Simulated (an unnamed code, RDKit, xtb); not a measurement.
**C3H9B2F2N: ranking a sample of isomers**

Which of a sample of isomers of C3H9B2F2N is the most stable in the gas at 298.15 K, and what are its properties? The sample is small against all isomers, and the most stable one of this formula need not be in it.

The funnel: GFN2-xTB relaxations, single points with a density functional, relaxations at B3LYP/def2-SVP, harmonic vibrations (at GFN2-xTB), and a last energy at a higher level. All values are calculated.

## Step 1: Possible bonding patterns

Isomers were taken from a list of plausible structures; this is a sample, not all of them. That gives 4 candidates.

```csv
label,SMILES,spin
c076,BN(CCC)B(F)F,singlet
c191,CB(N)CCB(F)F,singlet
c211,C[C@H](CBN)B(F)F,singlet
c757,CB(C)NCB(F)F,singlet
```

Candidates are built by distance geometry, with a force field where one applies, in up to four conformers (letters a to d).

## Step 2: Search with GFN2-xTB

All 16 starts are relaxed the same way. One of them, c757a (taken from a list of plausible isomers, embedded by distance geometry and UFF), in full:

The input, start.xyz:

```xyz
17
c757a
C      0.338079     2.080242     0.127026
C      1.055794     0.221728    -1.749729
C     -0.410292    -1.472646     0.583029
B      0.135874     0.649029    -0.518232
B     -1.552700    -2.254761     1.307035
F     -1.929713    -3.597290     0.912009
F     -2.235011    -1.650633     2.380238
N     -0.979236    -0.233972     0.009669
H      1.373361     2.198256     0.532117
H     -0.381968     2.245024     0.944998
H      0.205425     2.882129    -0.620060
H      1.760272     1.024564    -2.039790
H      1.633718    -0.690388    -1.482553
H      0.354976    -0.001978    -2.650243
H     -1.618974    -0.477586    -0.801860
H     -0.024684    -2.119115    -0.218232
H      0.380080    -1.227263     1.343494
```

Started as:

```bash
$ xtb start.xyz --gfn 2 --opt
```

What it wrote, cut to the lines that bear on the results:

```text
* xtb version 6.7.1
[...]
          :  # basis functions                  41          :
[...]
          :  # electrons                        46          :
[...]
          :  Hamiltonian                  GFN2-xTB          :
[...]
          :  net charge                          0          :
          :  unpaired electrons                  0          :
[...]
   *** convergence criteria satisfied after 12 iterations ***
[...]
   *** GEOMETRY OPTIMIZATION CONVERGED AFTER 94 ITERATIONS ***
[...]
   *** convergence criteria satisfied after 3 iterations ***
[...]
         ::                     SUMMARY                     ::
         :::::::::::::::::::::::::::::::::::::::::::::::::::::
         :: total energy             -25.984829925162 Eh    ::
         :: gradient norm              0.000291754307 Eh/a0 ::
         :: HOMO-LUMO gap              4.142464333984 eV    ::
         ::.................................................::
         :: SCC energy               -26.237438307665 Eh    ::
         :: -> isotropic ES            0.082714048673 Eh    ::
         :: -> anisotropic ES          0.005889254690 Eh    ::
         :: -> anisotropic XC          0.003713486875 Eh    ::
         :: -> dispersion             -0.009160191585 Eh    ::
         :: repulsion energy           0.252608382504 Eh    ::
         :: add. restraining           0.000000000000 Eh    ::
         :: total charge              -0.000000000000 e     ::
         :::::::::::::::::::::::::::::::::::::::::::::::::::::
[...]
        23        2.0000           -0.3916448             -10.6572 (HOMO)
        24                         -0.2394120              -6.5147 (LUMO)
[...]
     #   Z          covCN         q      C6AA      α(0)
     1   6          3.672    -0.191    24.526     7.098
     2   6          3.672    -0.194    24.585     7.106
     3   6          3.655    -0.095    22.634     6.830
     4   5          2.638     0.242    18.066     7.173
     5   5          2.343     0.514    20.630     8.694
     6   9          0.723    -0.257    11.845     4.064
     7   9          0.723    -0.252    11.791     4.055
     8   7          2.609    -0.235    26.159     7.596
     9   1          0.925     0.027     2.630     2.536
    10   1          0.925     0.024     2.671     2.556
    11   1          0.925     0.028     2.616     2.529
    12   1          0.925     0.035     2.523     2.484
    13   1          0.925     0.034     2.534     2.489
    14   1          0.925     0.016     2.801     2.617
[...]
     #   Z sym  total        # sym  WBO       # sym  WBO       # sym  WBO
 ---------------------------------------------------------------------------
     1   6      3.972 --     4      1.000    11      0.988     9      0.975
                            10      0.972
     2   6      3.972 --     4      1.003    14      0.987    13      0.974
                            12      0.972
     3   6      3.980 --     8      1.017     5      1.014    17      0.943
                            16      0.933
     4   5      3.468 --     8      1.370     2      1.003     1      1.000
     5   5      3.258 --     7      1.089     6      1.082     3      1.014
     6   9      1.177 --     5      1.082
     7   9      1.185 --     5      1.089
     8   7      3.406 --     4      1.370     3      1.017    15      0.950
     9   1      0.999 --     1      0.975
    10   1      0.999 --     1      0.972
[...]
molecular dipole:
                 x           y           z       tot (Debye)
 q only:        0.494      -0.019       0.061
   full:        0.449      -0.091       0.053       1.173
molecular quadrupole (traceless):
[...]
          | TOTAL ENERGY              -25.984829925162 Eh   |
          | GRADIENT NORM               0.000291754307 Eh/α |
          | HOMO-LUMO GAP               4.142464333984 eV   |
           -------------------------------------------------
[...]
```

Hardware: 4 threads of Arm Neoverse V1, shared host.

## Step 3: The minima found

16 of the 16 relaxations converged; 2 ended on a minimum already found. 14 distinct structures remain:

```
label  start      SMILES after     spin  energy (kcal/mol)
c076a  drawn      BN(CCC)B(F)F  singlet                0.0
c076b  drawn      BN(CCC)B(F)F  singlet                0.1
c076c  drawn      BN(CCC)B(F)F  singlet                0.1
c076d  drawn      BN(CCC)B(F)F  singlet                0.1
c211c  drawn  C[C@H](CBN)B(F)F  singlet               30.0
c211b  drawn  C[C@H](CBN)B(F)F  singlet               30.5
c211d  drawn  C[C@H](CBN)B(F)F  singlet               30.7
c211a  drawn  C[C@H](CBN)B(F)F  singlet               31.1
c191c  drawn      CB(N)CCB(F)F  singlet               32.0
c191d  drawn      CB(N)CCB(F)F  singlet               32.2
c191a  drawn      CB(N)CCB(F)F  singlet               32.9
c191b  drawn      CB(N)CCB(F)F  singlet               33.1
c757a  drawn      CB(C)NCB(F)F  singlet               33.2
c757c  drawn      CB(C)NCB(F)F  singlet               33.5
```

## Step 4: Screening with a density functional

A choice of the minima (the low ones first, few conformers of a pattern, up to a cap) and the lowest that fell apart get a single point at r2SCAN-D4/def2-SVP on the tight-binding geometry, and one at HF/STO-3G for comparison. The lowest singlets are also tried as triplets at the same geometry (label ending in t). The first, c076a:

The input, input.yaml:

```yaml
crystal:
  periodic: [false, false, false]
  atoms:
    - symbol: C
      position_ang: [-0.954266, -1.200383, 0.990793]
    - symbol: C
      position_ang: [-1.175909, 0.005631, 0.074070]
    - symbol: C
      position_ang: [-0.340412, -0.070026, -1.197493]
    - symbol: B
      position_ang: [0.785056, -0.405249, 2.585158]
    - symbol: B
      position_ang: [1.341187, -2.102246, 0.867136]
    - symbol: F
      position_ang: [0.979930, -2.935771, -0.098810]
    - symbol: F
      position_ang: [2.620658, -2.166716, 1.188493]
    - symbol: "N"
      position_ang: [0.420561, -1.239679, 1.504753]
    - symbol: H
      position_ang: [-0.035310, 0.263609, 3.080281]
    - symbol: H
      position_ang: [1.889507, -0.417750, 2.956406]
    - symbol: H
      position_ang: [-1.156816, -2.120424, 0.438289]
    - symbol: H
      position_ang: [-1.638025, -1.142546, 1.840109]
    - symbol: H
      position_ang: [-0.925268, 0.914575, 0.624809]
    - symbol: H
      position_ang: [-2.235400, 0.045535, -0.186578]
    - symbol: H
      position_ang: [-0.528210, 0.796484, -1.826772]
    - symbol: H
      position_ang: [-0.583653, -0.966975, -1.761593]
    - symbol: H
      position_ang: [0.720161, -0.096228, -0.957315]
basis:
  gaussian: {orbitals: def2-SVP}
hamiltonian: {xc: r2scan, dispersion: d4}
scf: {lower_state_search: "off"}
```

Started as:

```bash
$ dft run input.yaml --threads 4 --pin off --max-ram 7830MiB --events-out events.jsonl --progress --plain --runs-dir runs
```

What it wrote, cut to the lines that bear on the results:

```text
Warning: RAYON_NUM_THREADS=4 ignored (pool sized by the plan → 4); use --threads N
Functional definition: r2SCAN
  name "r2SCAN"
[...]
1772 factors; their error is unknown
[...]
mean field -11524.47205400 eV, -423.5165364168 hartree, gradient 1.8e-6 eV, S^2 0.000000; 0 other end points of the search recorded, 0 dependent functions left out
reference -11524.47206600 eV, -423.5165368577 hartree; 31, 31 occupied and 126, 126 virtual orbitals, 1772 factors
Total energy: -11524.57683830 eV, -423.5203871688 hartree
Checks for a lower state left out: stability, starts, cluster_reference, orbital_swaps, neighbouring_geometries, increment
```

It took 2.3 s on 4 threads of Arm Neoverse V1, shared host; peak memory 0.21 GiB.

Relative energies in kcal/mol, each column from its lowest structure that stays in one piece:

```
 label            SMILES     spin  GFN2-xTB  HF/STO-3G  r2SCAN-D4/def2-SVP
 c076a      BN(CCC)B(F)F  singlet       0.0        0.1                 0.0
 c076b      BN(CCC)B(F)F  singlet       0.1        0.0                 0.1
 c211c  C[C@H](CBN)B(F)F  singlet      30.0       20.4                 5.3
 c211b  C[C@H](CBN)B(F)F  singlet      30.5       19.7                 5.6
c076at      BN(CCC)B(F)F  triplet         –          –               126.0
c211ct  C[C@H](CBN)B(F)F  triplet         –          –               147.8
```

Measured from c076a, GFN2-xTB misplaces c211b by 25 kcal/mol against r2SCAN-D4/def2-SVP, so minima dropped on its energies alone could hide the lowest isomer.

## Step 5: Third filter: density-functional geometries

3 candidates are relaxed at B3LYP/def2-SVP (chosen among the lowest in one piece, one conformer a pattern, with other spins of them). The first, c076a:

The input, input.yaml:

```yaml
basis:
  gaussian:
    orbitals: def2-SVP
crystal:
  periodic: [false, false, false]
  atoms:
    - {symbol: C, position_ang: [-0.954266, -1.200383, 0.990793]}
    - {symbol: C, position_ang: [-1.175909, 0.005631, 0.074070]}
    - {symbol: C, position_ang: [-0.340412, -0.070026, -1.197493]}
    - {symbol: B, position_ang: [0.785056, -0.405249, 2.585158]}
    - {symbol: B, position_ang: [1.341187, -2.102246, 0.867136]}
    - {symbol: F, position_ang: [0.979930, -2.935771, -0.098810]}
    - {symbol: F, position_ang: [2.620658, -2.166716, 1.188493]}
    - {symbol: "N", position_ang: [0.420561, -1.239679, 1.504753]}
    - {symbol: H, position_ang: [-0.035310, 0.263609, 3.080281]}
    - {symbol: H, position_ang: [1.889507, -0.417750, 2.956406]}
    - {symbol: H, position_ang: [-1.156816, -2.120424, 0.438289]}
    - {symbol: H, position_ang: [-1.638025, -1.142546, 1.840109]}
    - {symbol: H, position_ang: [-0.925268, 0.914575, 0.624809]}
    - {symbol: H, position_ang: [-2.235400, 0.045535, -0.186578]}
    - {symbol: H, position_ang: [-0.528210, 0.796484, -1.826772]}
    - {symbol: H, position_ang: [-0.583653, -0.966975, -1.761593]}
    - {symbol: H, position_ang: [0.720161, -0.096228, -0.957315]}
magnetization:
  spin_polarized: false
hamiltonian:
  xc: {name: B3LYP}
scf:
  lower_state_search: "off"
relax:
  f_tol: 0.006
```

Started as:

```bash
$ dft run input.yaml --threads 4 --pin off --max-ram 7830MiB --events-out events.jsonl --progress --plain --runs-dir runs
```

What it wrote, cut to the lines that bear on the results:

```text
Warning: RAYON_NUM_THREADS=4 ignored (pool sized by the plan → 4); use --threads N
[...]
Functional definition: B3LYP
  name "B3LYP"
[...]
1766 factors; integrals over basis functions are off by at most 3.2e-4 eV
[...]
mean field -11530.97902353 eV, -423.7556631363 hartree, gradient 3.8e-6 eV, S^2 0.000000; 0 other end points of the search recorded, 0 dependent functions left out
[...]
reference -11530.97929929 eV, -423.7556732706 hartree; 31, 31 occupied and 126, 126 virtual orbitals, 1766 factors
relax step   1: F+E_penalty+E_count = -11530.97902353 eV  Δ(F+E_penalty+E_count) = +0.000e0 eV  max|allowed force component| = 8.956e-1 eV/Å  Δτ_max = 0.0000 Å  (16 SCF iters, accepted)
[...]
relax step   3: F+E_penalty+E_count = -11531.06473891 eV  Δ(F+E_penalty+E_count) = -9.094e-4 eV  max|allowed force component| = 5.111e-1 eV/Å  Δτ_max = 0.0501 Å  (20 SCF iters, accepted)
[...]
Atom 8 at    -0.014758     0.220376     3.200938 Å, force     0.000369    -0.000513    -0.000355 eV/Å
Atom 9 at     1.948622    -0.508786     3.051514 Å, force    -0.000860    -0.000879     0.000401 eV/Å
Atom 10 at    -1.203864    -2.118744     0.526307 Å, force     0.000462     0.000521    -0.000170 eV/Å
Atom 11 at    -1.632128    -1.047217     1.871057 Å, force    -0.000021     0.000120    -0.000292 eV/Å
Atom 12 at    -0.993846     0.944283     0.556777 Å, force    -0.000087    -0.000422    -0.000330 eV/Å
Atom 13 at    -2.257118    -0.004832    -0.228513 Å, force     0.000616    -0.000638     0.000649 eV/Å
Atom 14 at    -0.597156     0.767961    -1.920104 Å, force    -0.000228     0.000024     0.000264 eV/Å
Atom 15 at    -0.518134    -1.006904    -1.801141 Å, force    -0.000291    -0.000037     0.000361 eV/Å
Atom 16 at     0.731261     0.001028    -1.035490 Å, force    -0.000944    -0.000125     0.000180 eV/Å
Dipole moment:    -0.400740     0.120154    -0.107927 e Å
Checks for a lower state left out: stability, starts, cluster_reference, orbital_swaps, neighbouring_geometries, increment
```

Wall time 32 s (4 threads of Arm Neoverse V1, shared host); peak memory 0.43 GiB.

Energy change by step (eV): 0.0000, -0.0848, -0.0857, -0.0896, -0.0988, -0.0992, -0.0998, -0.1000, -0.1000, -0.1000, -0.1000.

After the run. Bond lengths: C1–C2 1.533 Å, C2–C3 1.529 Å, B5–F6 1.330 Å, B5–F7 1.323 Å, C1–N8 1.481 Å, B4–N8 1.419 Å, B5–N8 1.432 Å, B4–H9 1.207 Å, B4–H10 1.202 Å, C1–H11 1.101 Å, C1–H12 1.100 Å, C2–H13 1.105 Å, C2–H14 1.104 Å, C3–H15 1.101 Å, C3–H16 1.102 Å, C3–H17 1.102 Å. Some angles: C1–C2–C3 115.1°, C2–C1–N8 113.5°, F6–B5–F7 116.9°, F6–B5–N8 120.5°, F7–B5–N8 122.5°, C1–N8–B4 120.2°, C1–N8–B5 118.4°, B4–N8–B5 121.4°, C1–C2–H13 108.6°, C1–C2–H14 107.3°.

## Step 6: Ranking at B3LYP/def2-SVP

| label | spin | r2SCAN-D4/def2-SVP (kcal/mol) | B3LYP/def2-SVP, relaxed (kcal/mol) | time |
| --- | --- | --- | --- | --- |
| c076a | singlet | 0.0 | 0.0 | 32 s |
| c211c | singlet | 5.3 | 6.4 | 67 s |
| c076at | triplet | 126.0 | 94.6 | 2.4 min |

c076a: Bond lengths: C1–C2 1.533 Å, C2–C3 1.529 Å, B5–F6 1.330 Å, B5–F7 1.323 Å, C1–N8 1.481 Å, B4–N8 1.419 Å, B5–N8 1.432 Å, B4–H9 1.207 Å, B4–H10 1.202 Å, C1–H11 1.101 Å, C1–H12 1.100 Å, C2–H13 1.105 Å, C2–H14 1.104 Å, C3–H15 1.101 Å, C3–H16 1.102 Å, C3–H17 1.102 Å. Some angles: C1–C2–C3 115.1°, C2–C1–N8 113.5°, F6–B5–F7 116.9°, F6–B5–N8 120.5°, F7–B5–N8 122.5°, C1–N8–B4 120.2°, C1–N8–B5 118.4°, B4–N8–B5 121.4°, C1–C2–H13 108.6°, C1–C2–H14 107.3°.

c211c: Bond lengths: C1–C2 1.548 Å, C2–C3 1.553 Å, C3–B4 1.589 Å, C2–B5 1.570 Å, B5–F6 1.327 Å, B5–F7 1.333 Å, B4–N8 1.396 Å, C1–H9 1.103 Å, C1–H10 1.103 Å, C1–H11 1.103 Å, C2–H12 1.106 Å, C3–H13 1.106 Å, C3–H14 1.104 Å, B4–H15 1.212 Å, N8–H16 1.013 Å, N8–H17 1.015 Å. Some angles: C1–C2–C3 112.2°, C1–C2–B5 108.5°, C3–C2–B5 112.2°, C2–C3–B4 111.8°, C3–B4–N8 120.9°, C2–B5–F6 122.8°, C2–B5–F7 121.9°, F6–B5–F7 115.2°, C1–C2–H12 107.3°, C3–C2–H12 109.2°.

c076at: Bond lengths: C1–C2 1.540 Å, C2–C3 1.529 Å, B5–F6 1.327 Å, B5–F7 1.320 Å, C1–N8 1.470 Å, B4–N8 1.456 Å, B5–N8 1.442 Å, B4–H9 1.260 Å, B4–H10 1.259 Å, C1–H11 1.101 Å, C1–H12 1.100 Å, C2–H13 1.104 Å, C2–H14 1.104 Å, C3–H15 1.101 Å, C3–H16 1.102 Å, C3–H17 1.102 Å. Some angles: C1–C2–C3 114.9°, C2–C1–N8 112.7°, F6–B5–F7 117.7°, F6–B5–N8 120.7°, F7–B5–N8 121.7°, C1–N8–B4 119.8°, C1–N8–B5 118.7°, B4–N8–B5 121.5°, C1–C2–H13 108.1°, C1–C2–H14 106.8°.

## Step 7: Harmonic analysis of the finalists

The lowest few in one piece go on as finalists. In this search the thermal terms come from GFN2-xTB at its own nearest minimum. The first, c076a:

The input, start.xyz:

```xyz
17
c076a
C     -0.954787    -1.163152     1.012325
C     -1.183628    -0.008286     0.030354
C     -0.347894    -0.068751    -1.248998
B      0.815061    -0.464403     2.654442
B      1.361441    -2.097547     0.860646
F      0.964756    -2.868216    -0.148385
F      2.633831    -2.180786     1.213820
N      0.432132    -1.234182     1.526187
H     -0.014758     0.220376     3.200938
H      1.948622    -0.508786     3.051514
H     -1.203864    -2.118744     0.526307
H     -1.632128    -1.047217     1.871057
H     -0.993846     0.944283     0.556777
H     -2.257118    -0.004832    -0.228513
H     -0.597156     0.767961    -1.920104
H     -0.518134    -1.006904    -1.801141
H      0.731261     0.001028    -1.035490
```

Started as:

```bash
$ xtb start.xyz --gfn 2 --ohess tight
```

What it wrote, cut to the lines that bear on the results:

```text
* xtb version 6.7.1
[...]
          :  # basis functions                  41          :
[...]
          :  # electrons                        46          :
[...]
          :  Hamiltonian                  GFN2-xTB          :
[...]
          :  net charge                          0          :
          :  unpaired electrons                  0          :
[...]
   *** convergence criteria satisfied after 11 iterations ***
[...]
   *** GEOMETRY OPTIMIZATION CONVERGED AFTER 12 ITERATIONS ***
[...]
   *** convergence criteria satisfied after 3 iterations ***
[...]
         ::                     SUMMARY                     ::
         :::::::::::::::::::::::::::::::::::::::::::::::::::::
         :: total energy             -26.037800631644 Eh    ::
         :: gradient norm              0.000204951327 Eh/a0 ::
         :: HOMO-LUMO gap              4.904482936492 eV    ::
         ::.................................................::
         :: SCC energy               -26.283789944992 Eh    ::
         :: -> isotropic ES            0.082457611719 Eh    ::
         :: -> anisotropic ES          0.004543583458 Eh    ::
         :: -> anisotropic XC          0.002399701667 Eh    ::
         :: -> dispersion             -0.010881118038 Eh    ::
         :: repulsion energy           0.245989313347 Eh    ::
         :: add. restraining           0.000000000000 Eh    ::
         :: total charge               0.000000000000 e     ::
         :::::::::::::::::::::::::::::::::::::::::::::::::::::
[...]
        23        2.0000           -0.4273582             -11.6290 (HOMO)
        24                         -0.2471218              -6.7245 (LUMO)
[...]
molecular dipole:
                 x           y           z       tot (Debye)
 q only:       -0.966       0.591       0.082
   full:       -0.979       0.458      -0.017       2.749
molecular quadrupole (traceless):
[...]
          | TOTAL ENERGY              -26.037800631647 Eh   |
          | TOTAL ENTHALPY            -25.896417696940 Eh   |
          | TOTAL FREE ENERGY         -25.941275815865 Eh   |
          | GRADIENT NORM               0.000204878282 Eh/α |
[...]
```

## Step 8: Thermal terms of the finalists

As xtb prints them, at 298.15 K, with its own treatment of low modes:

| label | SMILES | spin | lowest mode (cm⁻¹) | zero-point (kcal/mol) | G − E (kcal/mol) |
| --- | --- | --- | --- | --- | --- |
| c076a | BN(CCC)B(F)F | singlet | 58 | 82.2 | 60.6 |
| c211c | C[C@H](CBN)B(F)F | singlet | 38 | 82.3 | 60.1 |
| c076at | BN(CCC)B(F)F | triplet | 30 | 79.0 | 57.0 |

## Step 9: The final energy

Each finalist gets a single point at CCSD(T)/def2-SVP + MP2/def2-TZVPP - MP2/def2-SVP.

c076a, CCSD(T)/def2-SVP:

The input, input.yaml:

```yaml
crystal:
  periodic: [false, false, false]
  atoms:
    - {symbol: C, position_ang: [-0.954787, -1.163152, 1.012325]}
    - {symbol: C, position_ang: [-1.183628, -0.008286, 0.030354]}
    - {symbol: C, position_ang: [-0.347894, -0.068751, -1.248998]}
    - {symbol: B, position_ang: [0.815061, -0.464403, 2.654442]}
    - {symbol: B, position_ang: [1.361441, -2.097547, 0.860646]}
    - {symbol: F, position_ang: [0.964756, -2.868216, -0.148385]}
    - {symbol: F, position_ang: [2.633831, -2.180786, 1.213820]}
    - {symbol: "N", position_ang: [0.432132, -1.234182, 1.526187]}
    - {symbol: H, position_ang: [-0.014758, 0.220376, 3.200938]}
    - {symbol: H, position_ang: [1.948622, -0.508786, 3.051514]}
    - {symbol: H, position_ang: [-1.203864, -2.118744, 0.526307]}
    - {symbol: H, position_ang: [-1.632128, -1.047217, 1.871057]}
    - {symbol: H, position_ang: [-0.993846, 0.944283, 0.556777]}
    - {symbol: H, position_ang: [-2.257118, -0.004832, -0.228513]}
    - {symbol: H, position_ang: [-0.597156, 0.767961, -1.920104]}
    - {symbol: H, position_ang: [-0.518134, -1.006904, -1.801141]}
    - {symbol: H, position_ang: [0.731261, 0.001028, -1.035490]}
basis:
  gaussian:
    orbitals: def2-SVP
correlation:
  method: ccsd_t
  frozen_orbitals: {F: 1, B: 1, C: 1, H: 0, "N": 1}
```

Started as:

```bash
$ dft run input.yaml --threads 4 --pin off --max-ram 7830MiB --events-out events.jsonl --progress --plain --runs-dir runs
```

What it wrote, cut to the lines that bear on the results:

```text
Warning: RAYON_NUM_THREADS=4 ignored (pool sized by the plan → 4); use --threads N
Functional definition: HF
  name "HF"
[...]
1589 factors; integrals over basis functions are off by at most 1.3e-3 eV
[...]
mean field -11467.46252396 eV, -421.4214748303 hartree, gradient 8.3e-7 eV, S^2 0.000000; 0 other end points of the search recorded, 0 dependent functions left out
8 core orbitals not correlated: weight in the atoms' cores, before any rotation towards them, 1.000 or more for the frozen orbitals, at most 0.000 for the correlated occupied ones
reference -11467.46252396 eV, -421.4214748303 hartree; 23, 23 occupied and 126, 126 virtual orbitals, 1589 factors
second order -30.63755886 eV of doubles, -0.00000000 eV of singles
cycle   1  -31.56668450 eV  change   -9.3e-1 eV  update   1.2e-1
[...]
cycle  10  -32.47161862 eV  change   -8.5e-6 eV  update   1.0e-5
perturbative correction -0.84815880 eV, -0.0311692610 hartree
Total energy: -11500.78230139 eV, -422.6459540657 hartree
```

It took 68 s on 4 threads of Arm Neoverse V1, shared host; peak memory 1.8 GiB.

(Continued in part 2 of 2.)
